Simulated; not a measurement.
# BaGe6: a trial structure relaxed, part 3 of 3

Aim: relax BaGe6 from this start, CaB6 type (Pm-3m, No. 221), and see where it ends.

DFT PBE, scalar-relativistic, plane waves, PAW.

## (4) Relaxing cell and atoms

input.yaml reads:

```yaml
crystal:
  lattice:
    - [6.2930397821, 0.0, 0.0]
    - [0.0, 6.2930397821, 0.0]
    - [0.0, 0.0, 6.2930397821]
  atoms:
    - { symbol: Ba, position: [0.0, 0.0, 0.0] }
    - { symbol: Ge, position: [0.5, 0.5, 0.1928510677] }
    - { symbol: Ge, position: [0.5, 0.5, 0.8071489323] }
    - { symbol: Ge, position: [0.1928510677, 0.5, 0.5] }
    - { symbol: Ge, position: [0.8071489323, 0.5, 0.5] }
    - { symbol: Ge, position: [0.5, 0.1928510677, 0.5] }
    - { symbol: Ge, position: [0.5, 0.8071489323, 0.5] }
basis:
  ecutwfc: 420
kpoints:
  mp_grid: { grid: [6, 6, 6] }
hamiltonian:
  xc: pbe
scf:
  occupations: { method: gaussian, width: 0.1 }
output:
  forces: true
  stress: true
  eigenvalues: true
relax:
  adjacent_minimum: "off"
  f_tol: 0.01
  max_steps: 80
  cell: { stress_tol: 0.05 }
```

Run with:

```sh
> dft run input.yaml --threads 1 --pin off --max-ram 2560MiB --backend cpu --events-out ev --progress --plain --runs-dir out
```

Standard output:

```text
Warning: RAYON_NUM_THREADS=1 ignored (pool sized by the plan → 1); use --threads N
Engine: dft, aarch64-unknown-linux-gnu
Pseudopotentials: kind: paw
Pseudopotential: Ba, paw, valence charge 10, recommended cutoff 420 eV (normal), Ba.paw
Pseudopotential: Ge, paw, valence charge 14, recommended cutoff 420 eV (normal), Ge.paw
Functional definition: PBE
  parameter kappa = 0.804
  parameter beta = 0.06672455060314922
  exchange = pbe_x(kappa = kappa, mu = beta*pi^2/3)
  correlation = pbe_c(beta = beta)
Crystal: 7 atoms, lattice volume = 249.219 Å³
Basis set: ecut = 420 eV, 4945 PW (Γ), exchange–correlation on 90×90×90 points (8 copies of the dense FFT grid, shifted against one another)
Bands: 57, of which v1, the nominal top of the filled ones, is band 47 counted from 1 (46 counted from 0)
Symmetry: 48 space group operations
Space group: Pm-3m (ITA 221), of the structure as read, at distance tolerance 6.3e-5 Å
k-points: 20 of 216
Non-local potential: Ba, projectors of the file, l = 0: 3, l = 1: 2, l = 2: 2, l = 3: 2
Non-local potential: Ge, projectors of the file, l = 0: 2, l = 1: 2, l = 2: 3, l = 3: 1
PAW form: soft (Blöchl's): semilocal exchange-correlation on the pseudo side does not see the compensation charge
PAW one-centre angular grid: Ba, 194 points (default); XC on 64 Gauss nodes
PAW one-centre angular grid: Ge, 590 points (default); XC on 64 Gauss nodes
Initial density: superposition of atomic densities (neutral atoms: chi_scale 0, normalization atom), corrected by the library's trained network
Initial wavefunctions: pseudopotential atomic-orbital guess
Functional: x = pbe(κ = 0.804, μ = 0.2195149727645171), c = pbe(β = 0.06672455060314922)
SCF iter   1: F=—  HF=-31716.902131 eV  |F-HF|=—  |Δ(HF+E_count)|=         —  Δρ=2.06e-3  dr2=1.42e-2  ethr=1.77e-3  ⟨swp⟩=7.5  Hψ=4476  notcnv=0
preconditioner: auto → LDOS  [metal: Δε(μ)=0.078 eV  Ē_g=6.655 eV  σ=0.100 eV  W_gap=0.37  n_scr=56 (ndim 8)  ℏωp=12.0 eV  f_vac=0.123  D(μ)=4.11/eV (n_scr^D=18)  β→1.0]
SCF iter   2: F=—  HF=-31716.905407 eV  |F-HF|=—  |Δ(HF+E_count)|=   3.28e-3  Δρ=9.85e-4  dr2=5.40e-3  ethr=1.51e-5  ⟨swp⟩=2.0  Hψ=2280  notcnv=0  defer=7
SCF iter   3: F=—  HF=-31716.904277 eV  |F-HF|=—  |Δ(HF+E_count)|=   1.13e-3  Δρ=3.48e-4  dr2=1.05e-3  ethr=5.74e-6  ⟨swp⟩=2.0  Hψ=2005  notcnv=0  defer=7
SCF iter   4: F=—  HF=-31716.904239 eV  |F-HF|=—  |Δ(HF+E_count)|=   3.79e-5  Δρ=1.94e-4  dr2=2.38e-4  ethr=1.12e-6  ⟨swp⟩=2.0  Hψ=1999  notcnv=0  defer=7
SCF iter   5: F=—  HF=-31716.904240 eV  |F-HF|=—  |Δ(HF+E_count)|=   1.15e-6  Δρ=8.32e-5  dr2=3.64e-5  ethr=2.53e-7  ⟨swp⟩=2.0  Hψ=1996  notcnv=0  defer=7
SCF iter   6: F=—  HF=-31716.904073 eV  |F-HF|=—  |Δ(HF+E_count)|=   1.67e-4  Δρ=1.91e-5  dr2=1.41e-6  ethr=3.88e-8  ⟨swp⟩=3.0  Hψ=2164  notcnv=0  defer=7
SCF iter   7: F=—  HF=-31716.904073 eV  |F-HF|=—  |Δ(HF+E_count)|=   6.55e-7  Δρ=5.27e-6  dr2=1.24e-7  ethr=1.51e-9  ⟨swp⟩=2.0  Hψ=2023  notcnv=0  defer=6
SCF iter   8: F=-31716.904073 eV  HF=-31716.904073 eV  |F-HF|=4.89e-9  |Δ(HF+E_count)|=   1.74e-7  Δρ=9.62e-7  dr2=4.42e-9  ethr=1.06e-10  ⟨swp⟩=9.4  Hψ=4754  notcnv=0
SCF 1 converged in 8 iterations: F = -31716.904073 eV  dr2 = 4.42e-9
relax step   1: F+E_penalty+E_count = -31716.90407345 eV  Δ(F+E_penalty+E_count) = +0.000e0 eV  max|allowed force component| = 6.740e-2 eV/Å  Δτ_max = 0.0000 Å  P = -0.123 GPa  Ω = 249.219 Å³  (8 SCF iters, dr2 threshold 1.00e-7 eV, accepted)
Crystal: 7 atoms, lattice volume = 248.316 Å³
Initial density: handed on by an earlier stage of this run
Initial wavefunctions: those handed on with the density
iter 1 solved again at ethr=9.86e-8 eV; its pass at ethr=3.10e-3 eV (dr2=9.27e-5 eV) is discarded
SCF iter   1: F=—  HF=-31716.905200 eV  |F-HF|=—  |Δ(HF+E_count)|=         —  Δρ=1.53e-4  dr2=7.75e-5  ethr=9.86e-8  ⟨swp⟩=2.5  Hψ=4970  notcnv=0
preconditioner: auto → LDOS  [metal: Δε(μ)=0.035 eV  Ē_g=6.645 eV  σ=0.100 eV  W_gap=0.20  n_scr=56 (ndim 8)  ℏωp=12.0 eV  f_vac=0.112  D(μ)=4.15/eV (n_scr^D=26)  β→1.0]
SCF iter   2: F=—  HF=-31716.905061 eV  |F-HF|=—  |Δ(HF+E_count)|=   1.39e-4  Δρ=5.70e-5  dr2=1.53e-5  ethr=8.25e-8  ⟨swp⟩=2.0  Hψ=1470  notcnv=0
SCF iter   3: F=—  HF=-31716.905061 eV  |F-HF|=—  |Δ(HF+E_count)|=   3.47e-7  Δρ=3.11e-5  dr2=6.37e-6  ethr=1.63e-8  ⟨swp⟩=2.0  Hψ=2071  notcnv=0
SCF iter   4: F=—  HF=-31716.905059 eV  |F-HF|=—  |Δ(HF+E_count)|=   1.61e-6  Δρ=1.03e-5  dr2=8.82e-7  ethr=6.77e-9  ⟨swp⟩=3.0  Hψ=2096  notcnv=0
SCF iter   5: F=-31716.905059 eV  HF=-31716.905059 eV  |F-HF|=6.65e-8  |Δ(HF+E_count)|=   1.44e-7  Δρ=4.17e-6  dr2=3.63e-8  ethr=3.02e-10  ⟨swp⟩=5.7  Hψ=4701  notcnv=0
SCF 2 converged in 5 iterations: F = -31716.905059 eV  dr2 = 3.63e-8
relax step   2: F+E_penalty+E_count = -31716.90505898 eV  Δ(F+E_penalty+E_count) = -9.855e-4 eV  max|allowed force component| = 4.153e-3 eV/Å  Δτ_max = 0.0032 Å  P = +0.018 GPa  Ω = 248.316 Å³  energy of the carried Pulay correction = +8.218e-5 eV  (5 SCF iters, dr2 threshold 2.84e-7 eV, accepted)
Initial wavefunctions: pseudopotential atomic-orbital guess (no wavefunctions were taken with the density)
iter 1 solved again at ethr=1.27e-6 eV; its pass at ethr=3.10e-3 eV (dr2=1.19e-3 eV) is discarded
SCF iter   1: F=—  HF=-31716.905137 eV  |F-HF|=—  |Δ(HF+E_count)|=         —  Δρ=5.88e-6  dr2=4.86e-8  ethr=1.27e-6  ⟨swp⟩=2.4  Hψ=6807  notcnv=0
eigensolver tolerance schedule: the retry pair's looser diagonalisation over-reported the residual by 24444.93 of it (diagonalisation noise at an unbounded share of the residual, at the tolerance the schedule requests for it); recorded, not acted on — ethr = c·dr2/N_el stays at c = 1.0e-1
preconditioner: auto → LDOS  [metal: Δε(μ)=0.036 eV  Ē_g=6.647 eV  σ=0.100 eV  W_gap=0.20  n_scr=56 (ndim 8)  ℏωp=12.0 eV  f_vac=0.111  D(μ)=4.15/eV (n_scr^D=26)  β→1.0]
SCF iter   2: F=—  HF=-31716.904978 eV  |F-HF|=—  |Δ(HF+E_count)|=   1.59e-4  Δρ=5.18e-6  dr2=5.04e-8  ethr=5.18e-11  ⟨swp⟩=3.4  Hψ=3050  notcnv=0
SCF iter   3: F=—  HF=-31716.904978 eV  |F-HF|=—  |Δ(HF+E_count)|=   5.32e-8  Δρ=8.45e-7  dr2=3.57e-9  ethr=5.18e-11  ⟨swp⟩=2.0  Hψ=2067  notcnv=0
SCF iter   4: F=—  HF=-31716.904978 eV  |F-HF|=—  |Δ(HF+E_count)|=  6.88e-10  Δρ=3.73e-7  dr2=3.36e-10  ethr=3.80e-12  ⟨swp⟩=2.0  Hψ=2092  notcnv=0
SCF iter   5: F=-31716.904978 eV  HF=-31716.904978 eV  |F-HF|=1.09e-11  |Δ(HF+E_count)|=  1.82e-11  Δρ=9.77e-8  dr2=3.41e-11  ethr=1.00e-12  ⟨swp⟩=5.2  Hψ=4656  notcnv=0
SCF 3 converged in 5 iterations: F = -31716.904978 eV  dr2 = 3.41e-11
relax step   3: F+E_penalty+E_count = -31716.90497824 eV  Δ(F+E_penalty+E_count) = +8.075e-5 eV  max|allowed force component| = 4.149e-3 eV/Å  Δτ_max = 0.0000 Å  P = +0.018 GPa  Ω = 248.316 Å³  stress off target by 1.78e-2 GPa  SCF on the basis re-selected at this cell (its energy is not comparable with the rows above)  (5 SCF iters)
basis re-selected at this cell: Δ(F+E_penalty+E_count) = +8.075e-5 eV, ΔP = -0.000 GPa vs the last step (what re-selecting the basis moved, of the pressure what is left beyond the Pulay correction that the steps carried, after the strain that the cell walked since its last selection, with what the two solves' SCF thresholds leave and, on support functions, any second-order correction that the steps lacked; it is no measure of the basis error at this ecutwfc). This SCF's stress stands 1.78e-2 GPa from its target on what of the cell is left free (relax.cell.stress_tol is 5.00e-2 GPa) and its largest allowed force component is 4.15e-3 eV/Å (relax.f_tol is 1.00e-2 eV/Å): within both
SCF converged after 5 iterations
Free energy (F): -31716.904978 eV
Harris-Foulkes:  -31716.904978 eV  (|F-HF|=1.09e-11)
Internal energy: -31716.884248 eV  (E = F + TS)
E sigma→0 (E₀):  -31716.894613 eV
Entropy (-TS):   -0.020730 eV (-2.961 meV/atom)
Fermi energy:    5.850771 eV
--- Per-component energies (eV) ---
  E_band       = -1224.459404
  E_kinetic    = 824.910447
  E_local      = -19820.096200  (includes V_loc(G=0)·N_el)
  E_nonlocal   = 2550.780563
  E_hartree    = 8807.917401
  E_xc         = -617.302052
  E_vxc        = -516.692885  (∫ρ·V_xc dr)
  E_paw        = -17326.144152  (= ΣΔE_a)
  E_vpaw       = -1879.197931  (= ΣTr[D̂ρ^β])
  E_aug_tail   = 0.001971  (compensation charges beyond the density's cutoff)
  E_ewald      = -6136.952226
  E_smearing   = -0.020730  (= −TS)
  E_closure    = 0.000000  (closes the sum)
  Σ components = -31716.904978   (vs F -31716.904978, Δ=0.00e0)
--- Forces (eV/Å), atoms counted from 1 ---
  atom   1  Ba    -0.00000000    -0.00000000    -0.00000000
  atom   2  Ge     0.00000000    -0.00000000    -0.00414856
  atom   3  Ge     0.00000000     0.00000000     0.00414856
  atom   4  Ge    -0.00414856     0.00000000    -0.00000000
  atom   5  Ge     0.00414856    -0.00000000     0.00000000
  atom   6  Ge     0.00000000    -0.00414856    -0.00000000
  atom   7  Ge    -0.00000000     0.00414856     0.00000000
  max |Σ_I F_I| component: 6.68e-17 eV/Å
--- Stress (GPa, compression-positive) ---
        0.017815       0.000000       0.000000
        0.000000       0.017815      -0.000000
        0.000000      -0.000000       0.017815
  P = ⅓ Tr σ = 0.0178 GPa (0.178 kbar)
--- Band table (eV; the first three rows and the last of 20) ---
  k-point 0: bands = ["-24.4171", "-19.1897", "-19.0782", "-19.0782", "-19.0463", "-19.0463", "-19.0463", "-19.0208", "-19.0208", "-19.0208", "-19.0061", "-19.0061", "-19.0061", "-18.9772", "-18.9772", "-18.9724", "-18.9342", "-18.9342", "-18.9342", "-18.9116", "-18.9116", "-18.9067", "-18.9067", "-18.9067", "-18.8871", "-18.8563", "-18.8563", "-18.8563", "-18.8405", "-18.8405", "-18.8405", "-9.4708", "-9.4708", "-9.4708", "-6.4453", "-2.6593", "-2.6593", "-1.8909", "-1.8909", "-1.8909", "0.3841", "4.1481", "4.1481", "4.1481", "5.4965", "5.4965", "5.4965", "5.6888", "5.6888", "5.6888", "6.2792", "6.8405", "6.8405", "7.6719", "7.6719", "7.6719", "8.9463"]
  k-point 1: bands = ["-24.4171", "-19.1848", "-19.0895", "-19.0782", "-19.0500", "-19.0500", "-19.0395", "-19.0290", "-19.0290", "-19.0217", "-19.0058", "-18.9916", "-18.9916", "-18.9773", "-18.9753", "-18.9736", "-18.9353", "-18.9353", "-18.9322", "-18.9127", "-18.9116", "-18.9090", "-18.9036", "-18.9036", "-18.8859", "-18.8571", "-18.8571", "-18.8567", "-18.8443", "-18.8443", "-18.8405", "-9.4724", "-9.4707", "-9.4707", "-6.3945", "-3.1740", "-2.6561", "-1.8773", "-1.8773", "-1.4540", "0.7027", "3.7706", "3.7706", "4.1669", "5.1072", "5.2580", "5.5333", "5.5333", "6.1979", "6.1979", "6.7957", "6.9707", "7.2037", "7.5645", "7.8259", "7.8392", "7.8392"]
  k-point 2: bands = ["-24.4171", "-19.1720", "-19.1099", "-19.0782", "-19.0577", "-19.0577", "-19.0333", "-19.0333", "-19.0309", "-19.0232", "-19.0051", "-18.9775", "-18.9758", "-18.9739", "-18.9739", "-18.9716", "-18.9380", "-18.9380", "-18.9276", "-18.9158", "-18.9132", "-18.9116", "-18.8942", "-18.8942", "-18.8838", "-18.8631", "-18.8631", "-18.8574", "-18.8509", "-18.8509", "-18.8405", "-9.4757", "-9.4704", "-9.4704", "-6.2783", "-3.7635", "-2.6498", "-1.8494", "-1.8494", "-1.0887", "1.6268", "3.3166", "3.3166", "4.2061", "4.3607", "4.9413", "5.4203", "5.4203", "5.8813", "7.3178", "7.3178", "7.3256", "7.3683", "7.7998", "8.0417", "8.1995", "8.1995"]
  k-point 19: bands = ["-24.4170", "-19.1155", "-19.1155", "-19.1155", "-19.0933", "-19.0933", "-19.0933", "-18.9843", "-18.9781", "-18.9781", "-18.9781", "-18.9659", "-18.9659", "-18.9438", "-18.9403", "-18.9403", "-18.9403", "-18.9376", "-18.9376", "-18.9376", "-18.9285", "-18.9285", "-18.9285", "-18.9232", "-18.9232", "-18.8758", "-18.8652", "-18.8652", "-18.8652", "-18.8293", "-18.8293", "-9.4744", "-9.4744", "-9.4744", "-5.5897", "-3.9452", "-3.9452", "-3.9452", "1.9725", "1.9725", "2.3657", "2.3657", "2.3657", "2.9634", "2.9634", "2.9634", "6.4567", "6.6177", "7.1779", "7.1779", "7.1779", "7.6571", "7.6571", "7.6571", "7.8267", "7.8267", "8.3459"]
--- Relaxed structure (2 steps of the walk, 2 accepted, 1 SCFs on fresh bases) ---
  F+E_penalty+E_count = -31716.90497824 eV   max|allowed force component| = 4.149e-3 eV/Å   (the final SCF, on the basis selected at the relaxed cell)
  cell:  # Å, volume = 248.3161 Å³
    - [6.28542914014976, 0.0, -1.2839532962581572e-34]
    - [3.209883240645393e-35, 6.28542914014976, 0.0]
    - [-9.62964972193618e-35, 0.0, 6.28542914014976]
  atoms:
    - { symbol: Ba, position: [-7.875927945987367e-20, -2.953472979745258e-20, -5.8293576972825924e-36] }
    - { symbol: Ge, position: [0.5, 0.5, 0.19335675785385245] }
    - { symbol: Ge, position: [0.5, 0.5, 0.8066432421461476] }
    - { symbol: Ge, position: [0.19335675785385245, 0.5, 0.5] }
    - { symbol: Ge, position: [0.8066432421461476, 0.5, 0.5] }
    - { symbol: Ge, position: [0.5, 0.19335675785385245, 0.5] }
    - { symbol: Ge, position: [0.5, 0.8066432421461476, 0.5] }
```

It took 1.7 min on 1 thread of Arm Neoverse N1, shared host; peak memory 0.58 GiB.

Step by step:

```csv
step,E - E(step 1) (eV/cell),largest force component (eV/Å),pressure (GPa),volume (Å³)
1,0.0000,0.0674,-0.12,249.22
2,-0.0010,0.0042,0.02,248.32
3,-0.0009,0.0041,0.02,248.32
```

Step 1 is the start. Step 3 repeats the geometry before it on a plane-wave basis chosen anew for that cell, so its energy need not be comparable with the rows above.

|  | before | after | change |
| --- | --- | --- | --- |
| a (Å) | 6.293 | 6.285 | -0.1 % |
| b (Å) | 6.293 | 6.285 | -0.1 % |
| c (Å) | 6.293 | 6.285 | -0.1 % |
| volume (Å³/atom) | 35.60 | 35.47 | -0.4 % |
| shortest distance (Å) | 2.427 | 2.431 | +0.1 % |
| space group (0.01 Å) | Pm-3m | Pm-3m | same |

The run keeps the 48 symmetry operations of the start, so it could not have lowered the symmetry.

## (5) Changed: dispersion d4

input.yaml reads:

```yaml
crystal:
  lattice:
    - [6.2854291401, 0.0, 0.0]
    - [0.0, 6.2854291401, 0.0]
    - [0.0, 0.0, 6.2854291401]
  atoms:
    - { symbol: Ba, position: [0.0, 0.0, 0.0] }
    - { symbol: Ge, position: [0.5, 0.5, 0.1933567579] }
    - { symbol: Ge, position: [0.5, 0.5, 0.8066432421] }
    - { symbol: Ge, position: [0.1933567579, 0.5, 0.5] }
    - { symbol: Ge, position: [0.8066432421, 0.5, 0.5] }
    - { symbol: Ge, position: [0.5, 0.1933567579, 0.5] }
    - { symbol: Ge, position: [0.5, 0.8066432421, 0.5] }
basis:
  ecutwfc: 420
kpoints:
  mp_grid: { grid: [6, 6, 6] }
hamiltonian:
  xc: pbe
  dispersion: d4
scf:
  occupations: { method: gaussian, width: 0.1 }
output:
  forces: true
  eigenvalues: true
  stress: true
```

Run with:

```sh
> dft run input.yaml --threads 1 --pin off --max-ram 2560MiB --backend cpu --events-out ev --progress --plain --runs-dir out
```

Standard output (excerpt; [...] marks lines left out):

```text
Warning: RAYON_NUM_THREADS=1 ignored (pool sized by the plan → 1); use --threads N
[...]
[... 4 set-up lines as earlier in the session ...]
[...]
Crystal: 7 atoms, lattice volume = 248.316 Å³
Basis set: ecut = 420 eV, 4945 PW (Γ), exchange–correlation on 90×90×90 points (8 copies of the dense FFT grid, shifted against one another)
[...]
WARN: dispersion: an atom stands within reach of a switch of its C6 between two reference coordination numbers of its element: through that C6 alone, e_disp changes by 0.025 eV or more while the distances to its neighbours run over a stretch of 0.05 Å that contains this geometry (sites [...]
  atom   1  Ba    -0.00000000     0.00000000     0.00000000
  atom   2  Ge     0.00000000    -0.00000000     0.01261862
  atom   3  Ge     0.00000000     0.00000000    -0.01261862
  atom   4  Ge     0.01261862    -0.00000000     0.00000000
  atom   5  Ge    -0.01261862     0.00000000     0.00000000
  atom   6  Ge     0.00000000     0.01261862     0.00000000
  atom   7  Ge    -0.00000000    -0.01261862     0.00000000
[...]
--- Stress (GPa, compression-positive) ---
       -1.003894      -0.000000       0.000000
        0.000000      -1.003894       0.000000
        0.000000       0.000000      -1.003894
  P = ⅓ Tr σ = -1.0039 GPa (-10.039 kbar)
--- Band table (eV; the first three rows and the last of 20) ---
[...]
```

Run time: 31 s. Hardware: 1 thread of Arm Neoverse N1, shared host; peak memory 0.56 GiB.

| run | ending | energy change | pressure (GPa) | gap (eV) | force (eV/Å) | cycles | time |
| --- | --- | --- | --- | --- | --- | --- | --- |
| step 4 | converged | 0 | 0.0 | 0.00 | 0.00 | - | 1.7 min |
| variant | converged | -397.6 meV/atom (offset of the dispersion model) | -1.0 | 0.00 | 0.01 | 8 | 31 s |

Changing the dispersion term moves the energy by -397.6 meV/atom, and the pressure goes from 0.0 to -1.0 GPa. The dispersion term adds attraction between atoms and pulls the pressure down.

## (6) Results

This closing draws on all 3 parts. Changes of volume or cell count from the first structure of part 1.

Formation energies count from the elements, computed with the same settings in runs not shown here.

```
                          quantity                                                                      value
                              cell  a = 6.285 Å, b = 6.285 Å, c = 6.285 Å, α = 90.00°, β = 90.00°, γ = 90.00°
                       space group                                                            Pm-3m (No. 221)
                            volume                                                              35.47 Å³/atom
                   gap on the mesh                                                               none (metal)
formation energy from the elements                                                             +0.361 eV/atom
```

**Reading.** The space group stayed Pm-3m, and from the first guess the volume went from 23.09 to 35.47 Å³/atom. The formation energy of +0.36 eV/atom is positive, so the elements lie lower than this structure; another structure of the compound can lie lower.
